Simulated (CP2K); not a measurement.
# Si2H3SClO (SMILES S[SiH]1O[SiH]1Cl): GFN1-xTB

What is the energy difference between two shapes of Si2H3SClO at GFN1-xTB? 

The results are computed with CP2K 2026.2.

1 further run of the same task is left out (it didn't finish).

## 1. Starting point

Si2H3SClO has 8 atoms, charge 0, and is taken as a singlet. As SMILES, `S[SiH]1O[SiH]1Cl`. Geometry: relaxed at GFN2-xTB. This is one conformer, not always the lowest.

Bond lengths: S1–Si2 2.140 Å, Si2–O3 1.734 Å, Si2–Si4 2.239 Å, O3–Si4 1.671 Å, Si4–Cl5 1.993 Å, S1–H6 1.324 Å, Si2–H7 1.452 Å, Si4–H8 1.447 Å. Some angles: S1–Si2–O3 107.1°, S1–Si2–Si4 120.9°, O3–Si2–Si4 47.7°, Si2–O3–Si4 82.2°, Si2–Si4–O3 50.1°, Si2–Si4–Cl5 121.5°, O3–Si4–Cl5 112.0°, S1–Si2–H7 110.8°, O3–Si2–H7 106.6°, Si4–Si2–H7 126.7°.

## 2. Energy and gradient at GFN1-xTB

The input, run.py:

```python
import numpy as np
from ase import Atoms
from ase.calculators.cp2k import CP2K

atoms = Atoms(['S', 'Si', 'O', 'Si', 'Cl', 'H', 'H', 'H'],
              positions=[(-2.174150, -0.181320, 1.270940),
                         (-0.776100, 0.623250, -0.134870),
                         (0.811520, 0.312720, 0.490330),
                         (0.929930, -0.611120, -0.896580),
                         (2.264740, 0.132390, -2.176720),
                         (-1.291970, -0.337770, 2.245290),
                         (-0.911500, 2.065690, -0.227450),
                         (1.147530, -2.003850, -0.570950)])
atoms.set_cell([14.4, 14.1, 14.4])
atoms.center()
template = """
&FORCE_EVAL
   METHOD Quickstep
   &DFT
      &QS
         METHOD XTB
         EPS_DEFAULT 1.0E-10
         &XTB
            GFN_TYPE 1
            CHECK_ATOMIC_CHARGES F
         &END XTB
      &END QS
      # isolated system
      &POISSON
         PERIODIC NONE
         POISSON_SOLVER ANALYTIC
      &END POISSON
      &SCF
         SCF_GUESS ATOMIC
         EPS_SCF 1.0E-06
         MAX_SCF 100
         ADDED_MOS 4
         &DIAGONALIZATION
            ALGORITHM STANDARD
         &END DIAGONALIZATION
         &MIXING
            METHOD BROYDEN_MIXING
            ALPHA 0.3
            NBUFFER 8
         &END MIXING
         &SMEAR ON
            METHOD FERMI_DIRAC
            ELECTRONIC_TEMPERATURE [K] 300
         &END SMEAR
      &END SCF
      # extra output
      &PRINT
         &MOMENTS
            PERIODIC F
            REFERENCE COM
            MAX_MOMENT 1
         &END MOMENTS
         &MO ON
            ENERGIES T
            OCCUPATION_NUMBERS T
            NDIGITS 6
            &EACH
               QS_SCF 0
            &END EACH
            ADD_LAST NUMERIC
         &END MO
         &HIRSHFELD OFF
         &END HIRSHFELD
      &END PRINT
   &END DFT
   # atoms, cell and kinds
   &SUBSYS
   &END SUBSYS
&END FORCE_EVAL
"""
calculator = CP2K(command="cp2k.psmp -s", label="run", inp=template, basis_set=None, basis_set_file=None, potential_file=None, pseudo_potential=None, xc=None, cutoff=None, max_scf=None, charge=None, uks=False,
            force_eval_method=None, print_level="LOW", poisson_solver=None, stress_tensor=False)
atoms.calc = calculator
print("E / eV:", round(atoms.get_potential_energy(), 6))
forces = atoms.get_forces()
print(np.array2string(forces, precision=5, suppress_small=True))
print("largest force / (eV/A): %.4f" % np.linalg.norm(forces, axis=1).max())
```

Run with:

```console
$ OMP_NUM_THREADS=1 python run.py
```

Standard output:

```text
E / eV: -494.111206
[[ 0.19193  0.34048 -0.37462]
 [-0.70397 -0.4706   0.77328]
 [ 0.25562  0.31212  0.67484]
 [-0.37379 -0.16934 -0.47546]
 [ 0.4918  -0.05967 -0.3388 ]
 [ 0.02579  0.01813 -0.10808]
 [-0.02413  0.01363 -0.0949 ]
 [ 0.13676  0.01527 -0.05627]]
largest force / (eV/A): 1.1467
```

run.out:

```text
CP2K| version string:                                       CP2K version 2026.2
 CP2K| Input file name                                                   run.inp

 GLOBAL| Basis set file name                                           BASIS_SET
 GLOBAL| Potential file name                                           POTENTIAL
 GLOBAL| Coordinate file name                                      __STD_INPUT__
 GLOBAL| Method name                                                        CP2K
 GLOBAL| Project name                                                        run
 GLOBAL| Run type                                                   ENERGY_FORCE
 GLOBAL| FFT library                                                       FFTW3
 GLOBAL| Diagonalization library                                       ScaLAPACK
 GLOBAL| Global print level                                                  LOW
 GLOBAL| Total number of message passing processes                             1
 GLOBAL| Number of threads for this process                                    1
 GLOBAL| CPU model name                                                  UNKNOWN

 GENERATE|  Preliminary Number of Bonds generated:                             0
 GENERATE|  Achieved consistency in connectivity generation.

[... 6 lines left out ...]
 *** WARNING in qs_kind_types.F:2330 :: Information provided in the input ***
[... 55 lines left out ...]
  Step     Update method      Time    Convergence         Total energy    Change
[... 65 lines left out ...]
  Repulsive potential energy:                                   0.09471543074798
[... 2 lines left out ...]
  Dispersion energy:                                           -0.00376894367996
[... 4 lines left out ...]
  Total energy:                                               -18.15825349020828
[... 3 lines left out ...]
 TB_DIPOLE| Ref. Point [Bohr]      13.87553881      13.31638311      12.79860188
[... 2 lines left out ...]
 TB_DIPOLE| Derivative [a.u.]       0.00000000       0.00000000       0.00000000
[... 39 lines left out ...]
 -------------------------------------------------------------------------------
```

It took 1 s on 1 thread of Arm Neoverse V1, shared host.

## 3. The distorted shape

The input, cp2k_ase.py:

```python
import numpy as np
from ase import Atoms
from ase.calculators.cp2k import CP2K

atoms = Atoms(['S', 'Si', 'O', 'Si', 'Cl', 'H', 'H', 'H'],
              positions=[(-2.150255, -0.191037, 1.221843),
                         (-0.776649, 0.634742, -0.167636),
                         (0.796528, 0.273781, 0.471000),
                         (0.939640, -0.611535, -0.909043),
                         (2.271757, 0.121090, -2.159597),
                         (-1.274235, -0.355128, 2.261854),
                         (-0.899933, 2.040421, -0.204807),
                         (1.139584, -1.988512, -0.611683)])
atoms.set_cell([14.4, 14.0, 14.4])
atoms.center()
template = """
&FORCE_EVAL
   METHOD QUICKSTEP
   &DFT
      # Quickstep
      &QS
         METHOD XTB
         EPS_DEFAULT 1.0E-10
         &XTB
            GFN_TYPE 1
            CHECK_ATOMIC_CHARGES F
         &END XTB
      &END QS
      # cluster boundary conditions
      &POISSON
         PERIODIC NONE
         POISSON_SOLVER ANALYTIC
      &END POISSON
      # self-consistent field
      &SCF
         SCF_GUESS ATOMIC
         EPS_SCF 1.0E-06
         MAX_SCF 100
         ADDED_MOS 4
         &DIAGONALIZATION
            ALGORITHM STANDARD
         &END DIAGONALIZATION
         &MIXING
            METHOD BROYDEN_MIXING
            ALPHA 0.3
            NBUFFER 8
         &END MIXING
         &SMEAR ON
            METHOD FERMI_DIRAC
            ELECTRONIC_TEMPERATURE [K] 300
         &END SMEAR
      &END SCF
      # extra output
      &PRINT
         &MOMENTS
            PERIODIC F
            REFERENCE COM
            MAX_MOMENT 1
         &END MOMENTS
         &MO ON
            ENERGIES T
            OCCUPATION_NUMBERS T
            NDIGITS 6
            &EACH
               QS_SCF 0
            &END EACH
            ADD_LAST NUMERIC
         &END MO
         &HIRSHFELD OFF
         &END HIRSHFELD
      &END PRINT
   &END DFT
   # atoms, cell and kinds
   &SUBSYS
   &END SUBSYS
&END FORCE_EVAL
"""
calculator = CP2K(command="cp2k.psmp -s", label="run", inp=template, basis_set=None, basis_set_file=None, potential_file=None, pseudo_potential=None, xc=None, cutoff=None, max_scf=None, charge=None, uks=False,
            force_eval_method=None, print_level="LOW", poisson_solver=None, stress_tensor=False)
atoms.calc = calculator
e = atoms.get_potential_energy()
f = atoms.get_forces()
print(f"energy = {e:.6f} eV")
print("forces (eV/angstrom):")
for s, v in zip(atoms.get_chemical_symbols(), f):
    print(f"{s:2s} {v[0]:10.5f} {v[1]:10.5f} {v[2]:10.5f}")
```

Run with:

```console
$ OMP_NUM_THREADS=1 python cp2k_ase.py
```

Standard output:

```text
energy = -494.001150 eV
forces (eV/angstrom):
S     0.44678    0.06920    0.61068
Si   -0.45611   -1.25266    0.57637
O     0.40711    0.64692    1.16437
Si   -0.91327   -0.19797   -0.58658
Cl    0.96457    0.20687   -0.76125
H    -0.56352    0.16601   -0.90314
H    -0.04382    0.79234   -0.13549
H     0.15827   -0.43072    0.03503
```

run.out:

```text
CP2K| version string:                                       CP2K version 2026.2
 CP2K| Input file name                                                   run.inp

 GLOBAL| Basis set file name                                           BASIS_SET
 GLOBAL| Potential file name                                           POTENTIAL
 GLOBAL| Coordinate file name                                      __STD_INPUT__
 GLOBAL| Method name                                                        CP2K
 GLOBAL| Project name                                                        run
 GLOBAL| Run type                                                   ENERGY_FORCE
 GLOBAL| FFT library                                                       FFTW3
 GLOBAL| Diagonalization library                                       ScaLAPACK
 GLOBAL| Global print level                                                  LOW
 GLOBAL| Total number of message passing processes                             1
 GLOBAL| Number of threads for this process                                    1
 GLOBAL| CPU model name                                                  UNKNOWN

 GENERATE|  Preliminary Number of Bonds generated:                             0
 GENERATE|  Achieved consistency in connectivity generation.

[... 6 lines left out ...]
 *** WARNING in qs_kind_types.F:2330 :: Information provided in the input ***
[... 55 lines left out ...]
  Step     Update method      Time    Convergence         Total energy    Change
[... 51 lines left out ...]
  Repulsive potential energy:                                   0.10271270986830
[... 2 lines left out ...]
  Dispersion energy:                                           -0.00378260287782
[... 4 lines left out ...]
  Total energy:                                               -18.15420896222334
[... 3 lines left out ...]
 TB_DIPOLE| Ref. Point [Bohr]      13.86028671      13.21735549      12.73302867
[... 2 lines left out ...]
 TB_DIPOLE| Derivative [a.u.]       0.00000000       0.00000000       0.00000000
[... 39 lines left out ...]
 -------------------------------------------------------------------------------
```

Run time: 1 s. Hardware: 1 thread of Arm Neoverse V1, shared host.

## 4. Outcome

At GFN1-xTB:

```
                                                  quantity         value
                                 first shape: total energy  -18.15825 Eh
    first shape: dipole moment (from atomic charges alone)        2.02 D
                                  first shape: HOMO energy     -10.01 eV
                                  first shape: LUMO energy      -6.53 eV
                                first shape: HOMO–LUMO gap       3.48 eV
                            first shape: dispersion energy  -9.90 kJ/mol
                             distorted shape: total energy  -18.15421 Eh
distorted shape: dipole moment (from atomic charges alone)        1.96 D
                              distorted shape: HOMO energy      -9.93 eV
                              distorted shape: LUMO energy      -6.53 eV
                            distorted shape: HOMO–LUMO gap       3.40 eV
                        distorted shape: dispersion energy  -9.93 kJ/mol
                    energy change with the atoms displaced      0.110 eV
```

What this shows: With the atoms displaced the energy rises by 0.11 eV (2.5 kcal/mol). The first shape isn't relaxed at this level, so the change isn't measured from a minimum. The dipole (first shape) comes from point charges on the atoms alone, without atomic dipoles, so it is partial. The dipole (distorted shape) comes from point charges on the atoms alone, without atomic dipoles, so it is partial.
